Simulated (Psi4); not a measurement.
# CH2FNOSi (SMILES O=C=N[SiH2]F) at r2SCAN/cc-pVDZ

What is the vertical ionisation energy of CH2FNOSi at r2SCAN/cc-pVDZ? 

The results are computed with Psi4 1.11.

2 further runs of the same task are left out: 2 set aside as unsound or not needed.

### 1 Starting point

CH2FNOSi: 7 atoms, total charge 0, spin state singlet. As SMILES, `O=C=N[SiH2]F`. Geometry: relaxed at PBE0-D4/def2-TZVP. This is one conformer, not always the lowest.

Bond lengths: O1–C2 1.162 Å, C2–N3 1.195 Å, N3–Si4 1.694 Å, Si4–F5 1.591 Å, Si4–H6 1.475 Å, Si4–H7 1.475 Å. Angles: O1–C2–N3 178.4°, C2–N3–Si4 166.0°, N3–Si4–F5 109.2°, N3–Si4–H6 109.0°, N3–Si4–H7 109.0°, F5–Si4–H6 108.2°, F5–Si4–H7 108.2°, H6–Si4–H7 113.2°.

### 2 Energy and gradient at r2SCAN/cc-pVDZ

File run.py:

```python
import psi4

psi4.set_memory(2200000000)
psi4.set_num_threads(1)
psi4.core.set_output_file('output.dat', False)

geom = psi4.geometry("""
0 1
O     -0.573800    -2.908000    -0.552000
C     -0.306900    -1.816900    -0.256100
N     -0.019000    -0.706200     0.076100
Si     0.212100     0.968300     0.188900
F     -0.420200     1.671000    -1.091000
H     -0.490300     1.470300     1.384800
H      1.659300     1.253600     0.203700
symmetry c1
""")

psi4.set_options({
    'basis': 'cc-pVDZ',
    'puream': True,
    'e_convergence': 1e-09,
    'd_convergence': 1e-08,
    'scf_type': 'pk',
    'dft_radial_points': 99,
    'dft_spherical_points': 590,
})

e = psi4.gradient("R2SCAN")
print('gradient / Eh bohr^-1')
print(e.np.round(6))
```

On the command line:

```console
$ python run.py
```

output.dat:

```text
[...]
  Running in c1 symmetry.
[...]
  Nuclear repulsion =  204.922898825379804
[...]
  Multiplicity = 1
[...]
  Nalpha       = 23
  Nbeta        = 23
[...]
    Number of basis functions: 84
[...]
   @RKS iter   1:  -558.34152763870316   -2.27436e-01   9.04414e-03 DIIS/ADIIS
[...]
   @RKS iter  12:  -558.56847591939834   -6.82121e-13   3.37282e-09 DIIS
[...]
    Orbital Energies [Eh]
    ---------------------
    Doubly Occupied:
       1A    -65.924692     2A    -24.503787     3A    -19.025381
       4A    -14.199522     5A    -10.197441     6A     -5.285875
       7A     -3.630783     8A     -3.627801     9A     -3.625145
      10A     -1.161037    11A     -1.086051    12A     -0.916671
      13A     -0.609246    14A     -0.488026    15A     -0.468428
      16A     -0.446989    17A     -0.445464    18A     -0.417881
      19A     -0.415092    20A     -0.376004    21A     -0.336694
      22A     -0.295567    23A     -0.281532
[...]
  @RKS Final Energy:  -558.56847591939834
   => Energetics <=
    Nuclear Repulsion Energy =            204.9228988253798036
    One-Electron Energy =               -1177.3368736187198920
    Two-Electron Energy =                 466.8553794724932686
    DFT Exchange-Correlation Energy =     -53.0098805985515398
    Empirical Dispersion Energy =           0.0000000000000000
    VV10 Nonlocal Energy =                  0.0000000000000000
    Total Energy =                       -558.5684759193983382
[...]
 Multipole Moments:
 ------------------------------------------------------------------------------------
     Multipole            Electronic (a.u.)      Nuclear  (a.u.)        Total (a.u.)
 ------------------------------------------------------------------------------------
 L = 1.  Multiply by 2.5417464519 to convert [e a0] to [Debye]
 Dipole X            :         -1.3618230            1.6411834            0.2793604
 Dipole Y            :         -0.8164136            1.1609442            0.3445306
 Dipole Z            :         -2.3321399            2.7787097            0.4465698
 Magnitude           :                                                    0.6294189
[...]
  -Total Gradient:
     Atom            X                  Y                   Z
    ------   -----------------  -----------------  -----------------
       1        0.005767583060     0.024300710689     0.006252798411
       2        0.000608423061    -0.000081245678     0.001187484280
       3       -0.004378533193    -0.008941134406    -0.006628409016
       4       -0.014599284422     0.003956960012    -0.027199949729
       5        0.014931201728    -0.016967446981     0.030287454248
       6        0.002076699317    -0.001493424545    -0.003688028396
       7       -0.004369505050    -0.000840128786    -0.000129148350
[...]
```

Standard output:

```text
gradient / Eh bohr^-1
[[ 5.7680e-03  2.4301e-02  6.2530e-03]
 [ 6.0800e-04 -8.1000e-05  1.1870e-03]
 [-4.3790e-03 -8.9410e-03 -6.6280e-03]
 [-1.4599e-02  3.9570e-03 -2.7200e-02]
 [ 1.4931e-02 -1.6967e-02  3.0287e-02]
 [ 2.0770e-03 -1.4930e-03 -3.6880e-03]
 [-4.3700e-03 -8.4000e-04 -1.2900e-04]]
```

Run time: 86 s. Hardware: 1 thread of Intel Xeon Platinum 8259CL at 2.50GHz (Skylake/Cascade Lake), shared host; peak memory 1.4 GiB.

### 3 The doublet cation: the energy at U-r2SCAN/cc-pVDZ

File run.py:

```python
import numpy as np
from ase.calculators.psi4 import Psi4
from ase import Atoms

atoms = Atoms(['O', 'C', 'N', 'Si', 'F', 'H', 'H'], positions=[
    [-0.573800, -2.908000, -0.552000],
    [-0.306900, -1.816900, -0.256100],
    [-0.019000, -0.706200, 0.076100],
    [0.212100, 0.968300, 0.188900],
    [-0.420200, 1.671000, -1.091000],
    [-0.490300, 1.470300, 1.384800],
    [1.659300, 1.253600, 0.203700],
])
calc = Psi4(atoms=atoms, method='r2scan', basis='cc-pVDZ', memory='2200MB', num_threads=1, charge=1, multiplicity=2, label='psi4-calc', reference='uks')
calc.psi4.set_options({'puream': True, 'e_convergence': 1e-09, 'd_convergence': 1e-08, 'scf_type': 'pk', 'dft_radial_points': 99, 'dft_spherical_points': 590, 'maxiter': 100})
atoms.calc = calc

print(f'energy: {atoms.get_potential_energy():.6f} eV')
```

On the command line:

```console
$ python run.py
```

psi4-calc.dat:

```text
[...]
  Running in c1 symmetry.
[...]
  Nuclear repulsion =  204.922898825379804
[...]
  Multiplicity = 2
[...]
  Nalpha       = 23
  Nbeta        = 22
[...]
    Number of basis functions: 84
[...]
   @UKS iter   1:  -557.97857358197587    1.35518e-01   7.99690e-03 ADIIS/DIIS
[...]
   @UKS iter  17:  -558.17163540003935   -1.13687e-13   2.65768e-09 DIIS
[...]
   @S^2 Observed:                7.626559493E-01
[...]
    Orbital Energies [Eh]
    ---------------------
    Alpha Occupied:
       1A    -66.164627     2A    -24.719421     3A    -19.312465
       4A    -14.496911     5A    -10.460749     6A     -5.527142
       7A     -3.871373     8A     -3.868865     9A     -3.867124
      10A     -1.373079    11A     -1.357494    12A     -1.203876
      13A     -0.871609    14A     -0.735717    15A     -0.717689
      16A     -0.708129    17A     -0.700331    18A     -0.644636
      19A     -0.644294    20A     -0.596342    21A     -0.591093
      22A     -0.558482    23A     -0.556434
    Alpha Virtual:
      24A     -0.257326    25A     -0.250694    26A     -0.190613
[...]
  @UKS Final Energy:  -558.17163540003935
   => Energetics <=
    Nuclear Repulsion Energy =            204.9228988253798036
    One-Electron Energy =               -1165.9795755706377349
    Two-Electron Energy =                 455.5005639681661478
    DFT Exchange-Correlation Energy =     -52.6155226229475517
    Empirical Dispersion Energy =           0.0000000000000000
    VV10 Nonlocal Energy =                  0.0000000000000000
    Total Energy =                       -558.1716354000393494
[...]
 Multipole Moments:
 ------------------------------------------------------------------------------------
     Multipole            Electronic (a.u.)      Nuclear  (a.u.)        Total (a.u.)
 ------------------------------------------------------------------------------------
 L = 1.  Multiply by 2.5417464519 to convert [e a0] to [Debye]
 Dipole X            :         -1.0400436            1.6411834            0.6011399
 Dipole Y            :         -1.0844994            1.1609442            0.0764447
 Dipole Z            :         -1.6992492            2.7787097            1.0794606
 Magnitude           :                                                    1.2379209
[...]
```

On the terminal:

```text
energy: -15188.623839 eV
```

Wall time 1.8 min (1 thread of Intel Xeon Platinum 8259CL at 2.50GHz (Skylake/Cascade Lake), shared host); peak memory 1.4 GiB.

### 4 Summary of results

Level: r2SCAN/cc-pVDZ.

| quantity | value |
| --- | --- |
| singlet CH2FNOSi: total energy | -558.56848 Eh |
| singlet CH2FNOSi: dipole moment | 1.60 D |
| singlet CH2FNOSi: HOMO energy | -7.66 eV |
| singlet CH2FNOSi: LUMO energy | -0.56 eV |
| singlet CH2FNOSi: HOMO–LUMO gap | 7.10 eV |
| singlet CH2FNOSi: largest force on an atom | 1.943 eV/Å |
| doublet cation: total energy | -558.17164 Eh |
| doublet cation: HOMO energy (highest over α and β) | -14.92 eV |
| doublet cation: LUMO energy (lowest over α and β) | -13.85 eV |
| doublet cation: ⟨S²⟩ | 0.763 |
| vertical ionisation energy (to the doublet cation) | 10.799 eV |

**Reading.** Removing an electron at fixed nuclei costs 10.80 eV (1042 kJ/mol). The largest force (singlet CH2FNOSi) is 1.94 eV/Å: the shape isn't a stationary point for this species at this level. The negative HOMO energy of the first species, 7.66 eV, lies 3.14 eV below that difference.
